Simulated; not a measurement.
# doublet HOI+: levels of theory compared

Aim: a comparison of 6 runs (U-r2SCAN/def2-TZVPP, U-wB97M-V/def2-TZVPP, UCAM-B3LYP/def2-TZVPP, UPBE-QIDH/def2-TZVPP, RPA@PBE/def2-TZVPP, UCCSD/def2-TZVPP) of doublet HOI+. 

Program for the calculation: unnamed code.

56 further runs of the same task are left out: 56 set aside as unsound or not needed.

### Step 1. Starting point

The species is HOI+ (3 atoms), meant as a doublet with charge +1. SMILES of the parent species: `OI`. Geometry: relaxed at PBE0-D4/def2-TZVP. That shape belongs to the parent species and isn't relaxed for this state.

Bond lengths: O1–I2 1.974 Å, O1–H3 0.964 Å. Angles: I2–O1–H3 105.3°.

### Step 2. A single-point energy at U-r2SCAN/def2-TZVPP (core potential) (run 1)

molecule.yaml

```yaml
crystal:
  periodic: [false, false, false]
  atoms:
    - {symbol: O, position_ang: [-0.376230, -0.467640, -0.253400]}
    - {symbol: I, position_ang: [1.247110, 0.130190, 0.697040]}
    - {symbol: H, position_ang: [-0.870890, 0.337450, -0.443630]}
basis:
  gaussian:
    orbitals: def2-TZVPP
total_charge: 1
magnetization:
  spin_polarized: true
  initial_magnetization: 1
hamiltonian:
  xc: r2scan
accuracy: high
output: {orbitals: {seedname: orbitals}}
```

Started as:

```
dft run molecule.yaml --threads 1 --pin off --max-ram 3480MiB --events-out events.jsonl --progress --plain --runs-dir runs
```

The log of the run:

```text
Warning: RAYON_NUM_THREADS=1 ignored (pool sized by the plan → 1); use --threads N
Functional definition: r2SCAN
  name "r2SCAN"
  parameter k0 = 0.174
  parameter k1 = 0.065
  parameter a1 = 4.9479
  exchange = r2scan_x(k0 = k0, k1 = k1, a1 = a1)
  correlation = r2scan_c
1606 factors; integrals over basis functions are off by at most 3.9e-9 eV
mean field evaluation 1: about -10136.3439 eV, gradient 7.5e1 eV
mean field evaluation 2: about -9998.2985 eV, gradient 1.6e2 eV
mean field evaluation 4: about -10155.1228 eV, gradient 2.0e1 eV
mean field evaluation 8: about -10156.7391 eV, gradient 6.8e-2 eV
mean field evaluation 16: about -10156.7363 eV, gradient 3.1e-4 eV
mean field evaluation 32: about -10156.1678 eV, gradient 3.0e-1 eV
mean field -10156.73627208 eV, -373.2531735158 hartree, gradient 5.3e-8 eV, S^2 0.754613; 4 other end points of the search recorded, 0 dependent functions left out
reference -10156.73627474 eV, -373.2531736137 hartree; 17, 16 occupied and 78, 79 virtual orbitals, 1606 factors
Total energy: -10156.73627474 eV, -373.2531736137 hartree
```

Run time: 25 s. Hardware: 1 thread of Arm Neoverse V2, shared host; peak memory 0.33 GiB.

### Step 3. The energy at U-wB97M-V/def2-TZVPP (core potential) (run 2)

job.yaml

```yaml
crystal:
  periodic: [false, false, false]
  atoms:
    - symbol: O
      position_ang: [-0.376230, -0.467640, -0.253400]
    - symbol: I
      position_ang: [1.247110, 0.130190, 0.697040]
    - symbol: H
      position_ang: [-0.870890, 0.337450, -0.443630]
basis:
  gaussian:
    orbitals: def2-TZVPP
magnetization:
  spin_polarized: true
  initial_magnetization: 1
accuracy: high
hamiltonian:
  xc: {name: wB97M-V}
output:
  orbitals: {seedname: orbitals}
total_charge: 1
```

Started as:

```
dft run job.yaml --threads 1 --pin off --max-ram 3480MiB --events-out events.jsonl --progress --plain --runs-dir runs
```

The log of the run, shortened:

```text
Warning: RAYON_NUM_THREADS=1 ignored (pool sized by the plan → 1); use --threads N
Functional definition: wB97M-V
  name "wB97M-V"
[...]
  gx(w, u) = 1 - cx + cx01*u + cx10*w
  gss(w, u) = css00 + css04*u^4 + css10*w + css20*w^2 + css43*w^4*u^3
  gos(w, u) = cos00 + cos10*w + (cos20 + cos21*u)*w^2 + (cos60 + cos61*u)*w^6
[...]
      + integral(e_c_pw_mod_opposite_spin*gos(b97_w_opposite, b97_u_opposite)) + vv10(b, c)
1606 factors; integrals over basis functions are off by at most 3.9e-9 eV
261 factors; integrals over basis functions are off by at most 1.5e-9 eV
[...]
mean field -10153.35274812 eV, -373.1288313036 hartree, gradient 3.5e-8 eV, S^2 0.753913; 1 other end points of the search recorded, 0 dependent functions left out
reference -10153.35275120 eV, -373.1288314169 hartree; 17, 16 occupied and 78, 79 virtual orbitals, 1606 factors
Total energy: -10153.35275120 eV, -373.1288314169 hartree
```

Wall time 73 s (1 thread of Arm Neoverse V2, shared host); peak memory 0.68 GiB.

Runs 3 to 5 aren't shown in full; the table further down has their settings and results.

### Step 4. A single-point energy at UCCSD/def2-TZVPP (core potential) (run 6)

in.yaml

```yaml
crystal:
  periodic: [false, false, false]
  atoms:
    - {symbol: O, position_ang: [-0.376230, -0.467640, -0.253400]}
    - {symbol: I, position_ang: [1.247110, 0.130190, 0.697040]}
    - {symbol: H, position_ang: [-0.870890, 0.337450, -0.443630]}
basis:
  gaussian:
    orbitals: def2-TZVPP
accuracy: high
magnetization:
  spin_polarized: true
  initial_magnetization: 1
scf:
  omitted_lower_state_checks: [cluster_reference, increment]
total_charge: 1
correlation:
  method: ccsd
  frozen_orbitals: {H: 0, I: 4, O: 1}
```

Started as:

```
dft run in.yaml --threads 1 --pin off --max-ram 3480MiB --events-out events.jsonl --progress --plain --runs-dir runs
```

The log of the run:

```text
Warning: RAYON_NUM_THREADS=1 ignored (pool sized by the plan → 1); use --threads N
[... 18 lines left out ...]
5 core orbitals not correlated: weight in the atoms' cores, before any rotation towards them, 1.000 or more for the frozen orbitals, at most 0.000 for the correlated occupied ones
[... 32 lines left out ...]
Total energy: -10135.01000505 eV, -372.4547479292 hartree
Checks for a lower state left out: cluster_reference, increment
```

Wall time 48 s (1 thread of Arm Neoverse V2, shared host); peak memory 0.9 GiB.

### Step 5. The series

| run | level | frozen core orbitals | energy (Eh) | HOMO energy (eV) | LUMO energy (eV) | ⟨S²⟩ | wall time |
| --- | --- | --- | --- | --- | --- | --- | --- |
| 1 | U-r2SCAN/def2-TZVPP (core potential) | – | -373.253174 | -14.16 | -13.06 | 0.755 | 25 s |
| 2 | U-wB97M-V/def2-TZVPP (core potential) | – | -373.128831 | -17.43 | -10.22 | 0.754 | 73 s |
| 3 | UCAM-B3LYP/def2-TZVPP (core potential) | – | -373.147852 | -16.54 | -11.30 | 0.754 | 14 s |
| 4 | UPBE-QIDH/def2-TZVPP (core potential) | 5 | -372.931710 | -17.16 | -10.39 | 0.759 | 18 s |
| 5 | RPA@PBE/def2-TZVPP (core potential) | 5 | -372.705053 | – | – | 0.752 | 21 s |
| 6 | UCCSD/def2-TZVPP (core potential) | 5 | -372.454748 | – | – | 0.768 | 48 s |

### Step 6. What came out

```
                                          quantity          value
                               run 6: total energy  -372.45475 Eh
run 6: correlation energy (5 core orbitals frozen)     -698.5 mEh
          run 6: ⟨S²⟩ of the reference determinant          0.768
                              run 6: T1 diagnostic          0.030
```

Totals of different functionals can't be ranked against each other. All runs together took 3.3 min, the longest 73 s.
